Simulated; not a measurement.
Crystal: GdO.

```
Gd O
1.0
     2.80181    0.00000    0.00000
     0.00000    2.80181    0.00000
     0.00000    0.00000    2.80181
Gd O
1 1
Direct
  0.00000 0.00000 0.00000
  0.50000 0.50000 0.50000
```

The cell comes from a database or a generator and needn't be the stable form of this composition.

Base run:

```yaml
Program: an electronic-structure code
Functional: r2SCAN
Potentials_or_basis: built-in PAW
Cutoff: "500 eV (not typed: the program's choice for these potentials)"
k_mesh: 9 × 9 × 9
Occupations: fermi-dirac, width 0.05 eV
Spin: collinear spin, ferromagnetic start
Starting_moments: "[7.0, 0.0] μB"
Hubbard_terms: Gd f U = 4 eV
```

Its results: band gap on the k mesh none (metal or under the smearing width); pressure 52.7 GPa; net moment 7.60 μB per cell; site moments Gd +7.18; O -0.01 μB.

**Question.** After a change of settings the same cell gave: band gap on the k mesh none (metal or under the smearing width); pressure 51.6 GPa; net moment 7.58 μB per cell; site moments Gd +7.16; O -0.00 μB. Which change was it?
A. hubbard terms from Gd f U = 4 eV to none; hubbard projectors from ortho-atomic (the default) to none
B. hubbard terms from Gd f U = 4 eV to Gd f U = 2 eV
C. hubbard terms from Gd f U = 4 eV to Gd f U = 1 eV

**Answer.** B.

Caveats: the magnetic or orbital state may not be the lowest; the pressure on the cell as given is tens of GPa; spin-orbit coupling is left out, which moves the levels of the heavy elements; a cell with one magnetic atom can't hold antiferromagnetic order, which such compounds often take; the PAW data sets come from PBE, with cores solved anew for the run's functional, which leaves a small shift of forces and pressure; the density of states is complete only up to the lowest level of the last band computed.

Time and hardware: 8 timed runs behind this (inputs of 2 atoms) took 7.9 to 8.5 s of wall time each (median 8 s), on 2 threads of Arm Neoverse V2. Launch command: `dft run input.yaml --threads 2 --pin off --max-ram 5632MiB --backend cpu --events-out ev --progress --plain --runs-dir out`. The hosts were shared, so the times are rough. The program was a development build.
